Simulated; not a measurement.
# CuNiSe2 (NaFeO2 type): one cell, many starting occupations, part 2 of 2

Aim: start the open shells of CuNiSe2 (NaFeO2 type) from different occupation matrices at one fixed cell, and see in which states the SCF ends. Cell and atoms stay fixed. The start comes from a prototype table, not from a measured structure.

DFT PBE+U (U_eff = 4 eV on Cu d, Ni d), plane waves, PAW. The steps go on from the part before.

### 4 Random orbitals: fully mixed, first filling

input.yaml

```yaml
crystal:
  lattice:
    - [1.84452658, 1.06493792, 6.69633536]
    - [-1.84452658, -1.06493792, 13.39267072]
    - [0.0, -4.25975168, 13.39267072]
  atoms:
    - { symbol: Cu, position: [0.5, 0.5, 0.0], spin: 1.0 }
    - { symbol: Ni, position: [0.0, 0.0, 0.0], spin: 2.0 }
    - { symbol: Se, position: [0.2667, 0.2667, 0.0] }
    - { symbol: Se, position: [0.7333, 0.7333, 0.0] }
    - { symbol: Cu, position: [0.5, 0.5, 0.5], spin: -1.0 }
    - { symbol: Ni, position: [0.0, 0.0, 0.5], spin: -2.0 }
    - { symbol: Se, position: [0.2667, 0.2667, 0.5] }
    - { symbol: Se, position: [0.7333, 0.7333, 0.5] }
basis:
  ecutwfc: 420
  ecutrho_ratio: 4
kpoints:
  mp_grid: { grid: [6, 6, 6] }
hamiltonian:
  xc: pbe
  hubbard:
    sites:
      - { site: 0, l: d, u_eff: 4.0, starting_ns: [{ spin: up, occupation_matrix: s0up }, { spin: down, occupation_matrix: s0down }] }
      - { site: 1, l: d, u_eff: 4.0, starting_ns: [{ spin: up, occupation_matrix: s1up }, { spin: down, occupation_matrix: s1down }] }
      - { site: 4, l: d, u_eff: 4.0, starting_ns: [{ spin: up, occupation_matrix: s4up }, { spin: down, occupation_matrix: s4down }] }
      - { site: 5, l: d, u_eff: 4.0, starting_ns: [{ spin: up, occupation_matrix: s5up }, { spin: down, occupation_matrix: s5down }] }
    occupation_matrices:
      s0up:
        matrix:
          - [0.97, 0.0, 0.0, 0.0, 0.0]
          - [0.0, 0.97, 0.0, 0.0, 0.0]
          - [0.0, 0.0, 0.97, 0.0, 0.0]
          - [0.0, 0.0, 0.0, 0.97, 0.0]
          - [0.0, 0.0, 0.0, 0.0, 0.97]
      s0down:
        matrix:
          - [0.96225, -0.03444, 0.04477, -0.05941, 0.02411]
          - [-0.03444, 0.81693, 0.19899, -0.26405, 0.10715]
          - [0.04477, 0.19899, 0.71131, 0.34326, -0.1393]
          - [-0.05941, -0.26405, 0.34326, 0.51452, 0.18483]
          - [0.02411, 0.10715, -0.1393, 0.18483, 0.89499]
      s1up:
        matrix:
          - [0.97, 0.0, 0.0, 0.0, 0.0]
          - [0.0, 0.97, 0.0, 0.0, 0.0]
          - [0.0, 0.0, 0.97, 0.0, 0.0]
          - [0.0, 0.0, 0.0, 0.97, 0.0]
          - [0.0, 0.0, 0.0, 0.0, 0.97]
      s1down:
        matrix:
          - [0.45123, -0.26411, -0.25066, -0.0709, 0.29342]
          - [-0.26411, 0.80083, -0.09054, -0.20566, 0.10884]
          - [-0.25066, -0.09054, 0.80929, 0.14685, 0.18508]
          - [-0.0709, -0.20566, 0.14685, 0.13198, -0.15796]
          - [0.29342, 0.10884, 0.18508, -0.15796, 0.75668]
      s4up:
        matrix:
          - [0.854, 0.03646, 0.12926, -0.21875, -0.17566]
          - [0.03646, 0.95854, -0.04062, 0.06875, 0.05521]
          - [0.12926, -0.04062, 0.82597, 0.24375, 0.19574]
          - [-0.21875, 0.06875, 0.24375, 0.5575, -0.33125]
          - [-0.17566, 0.05521, 0.19574, -0.33125, 0.704]
      s4down:
        matrix:
          - [0.97, 0.0, 0.0, 0.0, 0.0]
          - [0.0, 0.97, 0.0, 0.0, 0.0]
          - [0.0, 0.0, 0.97, 0.0, 0.0]
          - [0.0, 0.0, 0.0, 0.97, 0.0]
          - [0.0, 0.0, 0.0, 0.0, 0.97]
      s5up:
        matrix:
          - [0.42523, 0.15896, 0.04632, -0.28774, 0.33249]
          - [0.15896, 0.68506, -0.10735, 0.31555, 0.23052]
          - [0.04632, -0.10735, 0.92915, 0.11556, 0.10056]
          - [-0.28774, 0.31555, 0.11556, 0.5932, -0.14236]
          - [0.33249, 0.23052, 0.10056, -0.14236, 0.31736]
      s5down:
        matrix:
          - [0.97, 0.0, 0.0, 0.0, 0.0]
          - [0.0, 0.97, 0.0, 0.0, 0.0]
          - [0.0, 0.0, 0.97, 0.0, 0.0]
          - [0.0, 0.0, 0.0, 0.97, 0.0]
          - [0.0, 0.0, 0.0, 0.0, 0.97]
    ns_hold: { iters: 12 }
scf:
  occupations: { method: gaussian, width: 0.05 }
  lower_state_search: "off"
  max_iter: 150
output:
  forces: true
  stress: true
  eigenvalues: true
  populations: true
  hubbard:
    sites:
      - { site: 0, l: d }
      - { site: 1, l: d }
      - { site: 4, l: d }
      - { site: 5, l: d }
  write_density: true
  write_potential: true
  elf: true
  volumetric_format: npy
magnetization:
  spin_polarized: true
```

The typed matrices put 0.97 on the chosen orbitals and 0.02 on the others, and are held for 12 cycles.

Launch:

```console
dft run input.yaml --threads 4 --pin off --max-ram 6144MiB --backend cpu --events-out ev --progress --plain --runs-dir out
```

The program printed, cut to the lines that bear on the results:

```text
Warning: crystal.symmetry: narrowed to the stabiliser of the occupation matrices — unitary ops 4 → 2, anti-unitary 4 → 0; lowered by the specified shells (site 0, l: d), (site 1, l: d), (site 4, l: d), (site 5, l: d); largest admitted image defect 4.4e-16, smallest excluded 5.2e-1 — at a [...]
Warning: RAYON_NUM_THREADS=4 ignored (pool sized by the plan → 4); use --threads N
Cu: projections on atomic orbitals take those of the free atom [Ne] 3s2 3p6 3d10 4s1, of charge +0.00 (hamiltonian.pseudopotentials.projection_atoms); the dataset's partial waves leave at most 2.0e-6 of an orbital's norm unspanned inside its sphere
Ni: projections on atomic orbitals take those of the free atom [Ne] 3s2 3p6 3d8 4s2, of charge +0.00 (hamiltonian.pseudopotentials.projection_atoms); the dataset's partial waves leave at most 1.6e-6 of an orbital's norm unspanned inside its sphere
Se: projections on atomic orbitals take those of the free atom [Ar] 3d10 4s2 4p4, of charge +0.00 (hamiltonian.pseudopotentials.projection_atoms); the dataset's partial waves leave at most 2.3e-6 of an orbital's norm unspanned inside its sphere
[...]
Pseudopotentials: kind: paw
[...]
WARN: hamiltonian.hubbard: on 4 of 8 specified blocks the occupation matrix of this SCF's result fails the test of the specified filling. At site 0 ↓ (sites count from 0 in the list of atoms of the cell that this SCF solves) the least filled combination of the orbitals specified full has [...]
  Cu4 d_3D: site group D3d (-3m); on the run's cell C2h (2/m)
  Cu4 d_3D up     Tr n = 4.9641  λ = 0.985 0.987 0.996 0.998 0.998  [2× xz 0.42 Eg(1.00)/Ag(0.50) | 3× z2 0.33 Eg(0.67)/Ag(0.67)]
  Cu4 d_3D dn     Tr n = 4.9361  λ = 0.971 0.973 0.996 0.998 0.998  [2× yz 0.39 Eg(1.00)/Ag(0.50) | 3× z2 0.33 Eg(0.67)/Ag(0.67)]
  specified occupation → Cu4 d_3D up: matrix, ‖Δ‖_F = 0.9728, Tr Δ = -1.0641, displaced = 0.5321, d_λ = 0.9667; orbital distance = 0.9966
  specified occupation → Cu4 d_3D dn: matrix, ‖Δ‖_F = 0.0472, Tr Δ = -0.0861, displaced = 0.0430, d_λ = 0.0472; orbital distance = 0.0000
  Ni5 d_3D: site group D3d (-3m); on the run's cell C2h (2/m)
  Ni5 d_3D up     Tr n = 3.7931  λ = 0.410 0.425 0.986 0.986 0.987  [yz 0.50 (Eg 1.00) Eg(1.00)/Bg(1.00) | xz 0.50 (Eg 1.00) Eg(1.00)/Ag(1.00) | 3× z2 0.33 (T2g 1.00) Eg(0.67)/Ag(0.67)]
  Ni5 d_3D dn     Tr n = 4.8521  λ = 0.935 0.945 0.990 0.991 0.991  [xz 0.47 (Eg 1.00) Eg(1.00)/Ag(1.00) | yz 0.47 (Eg 1.00) Eg(1.00)/Bg(1.00) | 3× z2 0.33 (T2g 1.00) Eg(0.67)/Ag(0.67)]
  specified occupation → Ni5 d_3D up: matrix, ‖Δ‖_F = 1.2167, Tr Δ = -0.8431, displaced = 1.0843, d_λ = 0.5625; orbital distance = 1.4603
  specified occupation → Ni5 d_3D dn: matrix, ‖Δ‖_F = 0.0558, Tr Δ = -0.0021, displaced = 0.0609, d_λ = 0.0558; orbital distance = 0.0000
  Tr n, λ and their labels are of the run-group-symmetrised matrices; stabiliser: 8 of 16 elements of G0×{1,Θ} (closed), max defect 6.0e-5 at τ = 5.5e-4
```

Run time: 3.9 min. Hardware: 4 threads of Arm Neoverse V1, shared host; peak memory 2.9 GiB.

End state: no gap, pressure -6.2 GPa, moments in spheres Ni 1.08, -1.08 μB, largest force component 0.66 eV/Å, 2 symmetry operations imposed. The program reports that the typed filling wasn't kept.

The shells' filling, with natural orbitals sorted by occupation:

```csv
shell,channel,electrons,over 0.8,0.2 to 0.8,under 0.2
Cu 3d (atom 1),up,4.94,5,0,0
Cu 3d (atom 1),down,4.96,5,0,0
Ni 3d (atom 2),up,4.85,5,0,0
Ni 3d (atom 2),down,3.79,3,2,0
Cu 3d (atom 5),up,4.96,5,0,0
Cu 3d (atom 5),down,4.94,5,0,0
Ni 3d (atom 6),up,3.79,3,2,0
Ni 3d (atom 6),down,4.85,5,0,0
```

Density in a lattice plane of the grid's cell (edges 7.03 and 13.56 Å, at 0.000 of the third edge), which holds Cu and Ni and Se.

Values in e/Å³, 12 rows by 6 columns:
```
 0.23  6.06  0.33  0.24  0.05  0.03
 0.04  0.15  0.31  1.31  0.62  0.04
 0.06  0.06  0.09  0.17 21.83  0.67
 0.36  0.22  0.11  0.06  0.19 10.21
 0.64  0.17  6.20  0.20  0.05  0.17
 0.13  0.13  0.15 70.75  0.15  0.13
 0.64  0.17  0.05  0.20  6.20  0.17
 0.36 10.21  0.19  0.06  0.11  0.22
 0.06  0.67 21.83  0.17  0.09  0.06
 0.04  0.04  0.62  1.31  0.31  0.15
 0.23  0.03  0.05  0.24  0.33  6.06
60.81  0.20  0.07  0.05  0.07  0.20
```
Columns run along the first of these edges and rows up along the second, over one cell in 6 and 12 even steps from the bottom left corner. Atoms in the plane (fractional): Cu at (0.50, 0.50), Ni at (0.00, 0.00), Se at (0.27, 0.27), Se at (0.73, 0.73).

ELF in the same plane.

Values, 12 rows by 6 columns:
```
0.16 0.36 0.61 0.65 0.09 0.03
0.04 0.15 0.15 0.80 0.79 0.10
0.09 0.08 0.11 0.30 0.26 0.80
0.71 0.12 0.10 0.04 0.37 0.47
0.75 0.23 0.32 0.12 0.04 0.28
0.14 0.34 0.11 0.93 0.11 0.34
0.75 0.28 0.04 0.12 0.32 0.23
0.71 0.47 0.37 0.04 0.10 0.12
0.09 0.80 0.26 0.30 0.11 0.08
0.04 0.10 0.79 0.80 0.15 0.15
0.16 0.03 0.09 0.65 0.61 0.36
0.73 0.15 0.19 0.08 0.19 0.15
```
Columns run along the first of these edges and rows up along the second, over one cell in 6 and 12 even steps from the bottom left corner. Atoms in the plane (fractional): Cu at (0.50, 0.50), Ni at (0.00, 0.00), Se at (0.27, 0.27), Se at (0.73, 0.73).

Both are smooth fields of the valence electrons: close to the nuclei they are not physical.

Spin density (up less down) in a lattice plane of the grid's cell (edges 7.03 and 13.56 Å, at 0.000 of the third edge), which holds Cu and Ni and Se.

Ten even steps from '0' (-0.19 e/Å³) to '9' (4.39 e/Å³):
```
031000000000
000000000000
000000000000
000000000000
000000000000
000000000000
000000000000
000000000000
000000000000
000000000000
000000000000
000000000000
000000000000
000000000000
000000000000
000000000000
000000000000
000000000000
000000000013
900000000000
```
Columns run along the first of these edges and rows up along the second, over one cell in 12 and 20 even steps from the bottom left corner. Atoms in the plane (fractional): Cu at (0.50, 0.50), Ni at (0.00, 0.00), Se at (0.27, 0.27), Se at (0.73, 0.73).

The highest ELF values outside the cores: 0.82 on the Se–Ni line, 0.8 Å from Se; 0.81 beside Se, off the lines to its neighbours, 0.8 Å from Se; 0.81 in the shell around Se, 0.8 Å from Se.

### 5 Random orbitals: drawn by pairs, first filling

input.yaml: that of step 4 with these lines changed.

```diff
@@ -37,7 +37,7 @@
         matrix:
-          - [0.96225, -0.03444, 0.04477, -0.05941, 0.02411]
-          - [-0.03444, 0.81693, 0.19899, -0.26405, 0.10715]
-          - [0.04477, 0.19899, 0.71131, 0.34326, -0.1393]
-          - [-0.05941, -0.26405, 0.34326, 0.51452, 0.18483]
-          - [0.02411, 0.10715, -0.1393, 0.18483, 0.89499]
+          - [0.73413, 0.0, 0.0, 0.0, -0.41042]
+          - [0.0, 0.97, 0.0, 0.0, 0.0]
+          - [0.0, 0.0, 0.97, 0.0, 0.0]
+          - [0.0, 0.0, 0.0, 0.97, 0.0]
+          - [-0.41042, 0.0, 0.0, 0.0, 0.25587]
       s1up:
@@ -51,14 +51,14 @@
         matrix:
-          - [0.45123, -0.26411, -0.25066, -0.0709, 0.29342]
-          - [-0.26411, 0.80083, -0.09054, -0.20566, 0.10884]
-          - [-0.25066, -0.09054, 0.80929, 0.14685, 0.18508]
-          - [-0.0709, -0.20566, 0.14685, 0.13198, -0.15796]
-          - [0.29342, 0.10884, 0.18508, -0.15796, 0.75668]
+          - [0.97, 0.0, 0.0, 0.0, 0.0]
+          - [0.0, 0.73413, 0.41042, 0.0, 0.0]
+          - [0.0, 0.41042, 0.25587, 0.0, 0.0]
+          - [0.0, 0.0, 0.0, 0.02, 0.0]
+          - [0.0, 0.0, 0.0, 0.0, 0.97]
       s4up:
         matrix:
-          - [0.854, 0.03646, 0.12926, -0.21875, -0.17566]
-          - [0.03646, 0.95854, -0.04062, 0.06875, 0.05521]
-          - [0.12926, -0.04062, 0.82597, 0.24375, 0.19574]
-          - [-0.21875, 0.06875, 0.24375, 0.5575, -0.33125]
-          - [-0.17566, 0.05521, 0.19574, -0.33125, 0.704]
+          - [0.97, 0.0, 0.0, 0.0, 0.0]
+          - [0.0, 0.97, 0.0, 0.0, 0.0]
+          - [0.0, 0.0, 0.25587, 0.0, -0.41042]
+          - [0.0, 0.0, 0.0, 0.97, 0.0]
+          - [0.0, 0.0, -0.41042, 0.0, 0.73413]
       s4down:
@@ -72,7 +72,7 @@
         matrix:
-          - [0.42523, 0.15896, 0.04632, -0.28774, 0.33249]
-          - [0.15896, 0.68506, -0.10735, 0.31555, 0.23052]
-          - [0.04632, -0.10735, 0.92915, 0.11556, 0.10056]
-          - [-0.28774, 0.31555, 0.11556, 0.5932, -0.14236]
-          - [0.33249, 0.23052, 0.10056, -0.14236, 0.31736]
+          - [0.97, 0.0, 0.0, 0.0, 0.0]
+          - [0.0, 0.97, 0.0, 0.0, 0.0]
+          - [0.0, 0.0, 0.02, 0.0, 0.0]
+          - [0.0, 0.0, 0.0, 0.97, 0.0]
+          - [0.0, 0.0, 0.0, 0.0, 0.02]
       s5down:
@@ -100,6 +100,2 @@
       - { site: 5, l: d }
-  write_density: true
-  write_potential: true
-  elf: true
-  volumetric_format: npy
 magnetization:
```

The typed matrices put 0.97 on the chosen orbitals and 0.02 on the others, and are held for 12 cycles.

Launch:

```console
dft run input.yaml --threads 4 --pin off --max-ram 6144MiB --backend cpu --events-out ev --progress --plain --runs-dir out
```

The program printed, cut to the lines that bear on the results:

```text
Warning: crystal.symmetry: narrowed to the stabiliser of the occupation matrices — unitary ops 4 → 2, anti-unitary 4 → 0; lowered by the specified shells (site 0, l: d), (site 1, l: d), (site 4, l: d), (site 5, l: d); largest admitted image defect 4.4e-16, smallest excluded 7.1e-1 — at a [...]
Warning: RAYON_NUM_THREADS=4 ignored (pool sized by the plan → 4); use --threads N
Cu: projections on atomic orbitals take those of the free atom [Ne] 3s2 3p6 3d10 4s1, of charge +0.00 (hamiltonian.pseudopotentials.projection_atoms); the dataset's partial waves leave at most 2.0e-6 of an orbital's norm unspanned inside its sphere
Ni: projections on atomic orbitals take those of the free atom [Ne] 3s2 3p6 3d8 4s2, of charge +0.00 (hamiltonian.pseudopotentials.projection_atoms); the dataset's partial waves leave at most 1.6e-6 of an orbital's norm unspanned inside its sphere
Se: projections on atomic orbitals take those of the free atom [Ar] 3d10 4s2 4p4, of charge +0.00 (hamiltonian.pseudopotentials.projection_atoms); the dataset's partial waves leave at most 2.3e-6 of an orbital's norm unspanned inside its sphere
[...]
Pseudopotentials: kind: paw
[...]
WARN: hamiltonian.hubbard: on 4 of 8 specified blocks the occupation matrix of this SCF's result fails the test of the specified filling. At site 0 ↓ (sites count from 0 in the list of atoms of the cell that this SCF solves) the least filled combination of the orbitals specified full has [...]
  Cu4 d_3D: site group D3d (-3m); on the run's cell C2h (2/m)
  Cu4 d_3D up     Tr n = 4.9641  λ = 0.985 0.987 0.996 0.998 0.998  [2× xz 0.42 Eg(1.00)/Ag(0.50) | 3× z2 0.33 Eg(0.67)/Ag(0.67)]
  Cu4 d_3D dn     Tr n = 4.9361  λ = 0.971 0.973 0.996 0.998 0.998  [2× yz 0.39 Eg(1.00)/Ag(0.50) | 3× z2 0.33 Eg(0.67)/Ag(0.67)]
  specified occupation → Cu4 d_3D up: matrix, ‖Δ‖_F = 0.9717, Tr Δ = -1.0641, displaced = 0.5321, d_λ = 0.9667; orbital distance = 0.9117
  specified occupation → Cu4 d_3D dn: matrix, ‖Δ‖_F = 0.0472, Tr Δ = -0.0861, displaced = 0.0430, d_λ = 0.0472; orbital distance = 0.0000
  Ni5 d_3D: site group D3d (-3m); on the run's cell C2h (2/m)
  Ni5 d_3D up     Tr n = 3.7931  λ = 0.410 0.425 0.986 0.986 0.987  [yz 0.50 (Eg 1.00) Eg(1.00)/Bg(1.00) | xz 0.50 (Eg 1.00) Eg(1.00)/Ag(1.00) | 3× z2 0.33 (T2g 1.00) Eg(0.67)/Ag(0.67)]
  Ni5 d_3D dn     Tr n = 4.8521  λ = 0.935 0.945 0.990 0.991 0.991  [xz 0.47 (Eg 1.00) Eg(1.00)/Ag(1.00) | yz 0.47 (Eg 1.00) Eg(1.00)/Bg(1.00) | 3× z2 0.33 (T2g 1.00) Eg(0.67)/Ag(0.67)]
  specified occupation → Ni5 d_3D up: matrix, ‖Δ‖_F = 1.1821, Tr Δ = -0.8431, displaced = 1.1039, d_λ = 0.5625; orbital distance = 1.4157
  specified occupation → Ni5 d_3D dn: matrix, ‖Δ‖_F = 0.0558, Tr Δ = -0.0021, displaced = 0.0609, d_λ = 0.0558; orbital distance = 0.0000
  Tr n, λ and their labels are of the run-group-symmetrised matrices; stabiliser: 8 of 16 elements of G0×{1,Θ} (closed), max defect 1.0e-4 at τ = 1.7e-3
```

It took 3.4 min on 4 threads of Arm Neoverse V1, shared host; peak memory 2.9 GiB.

End state: no gap, pressure -6.2 GPa, moments in spheres Ni 1.08, -1.08 μB, largest force component 0.66 eV/Å, 2 symmetry operations imposed. The program reports that the typed filling wasn't kept.

The shells' filling, with natural orbitals sorted by occupation:

```csv
shell,channel,electrons,over 0.8,0.2 to 0.8,under 0.2
Cu 3d (atom 1),up,4.94,5,0,0
Cu 3d (atom 1),down,4.96,5,0,0
Ni 3d (atom 2),up,4.85,5,0,0
Ni 3d (atom 2),down,3.79,3,2,0
Cu 3d (atom 5),up,4.96,5,0,0
Cu 3d (atom 5),down,4.94,5,0,0
Ni 3d (atom 6),up,3.79,3,2,0
Ni 3d (atom 6),down,4.85,5,0,0
```

### 6 Results

What follows sums up all 2 parts.

Energies count from the lowest free state and have the smearing extrapolated to zero.

| start | energy (meV/atom) | gap (eV) | pressure (GPa) | largest moment (μB) | SCF cycles | time |
| --- | --- | --- | --- | --- | --- | --- |
| random orbitals: drawn by pairs, first filling | 0.0 | metal | -6.2 | 1.08 | 35 | 3.4 min |
| natural orbitals of the symmetric run, filled by rank | 0.0 | metal | -6.2 | 1.08 | 27 | 1.8 min |
| random orbitals: fully mixed, first filling | 0.0 | metal | -6.2 | 1.08 | 36 | 3.9 min |
| from atoms, symmetry kept, no search | 0.0 | metal | -6.2 | 1.08 | 21 | 59 s |

The 4 free runs end within about 1 meV/atom of each other. The lowest state found need not be the ground state, and the geometry wasn't relaxed for any of them.
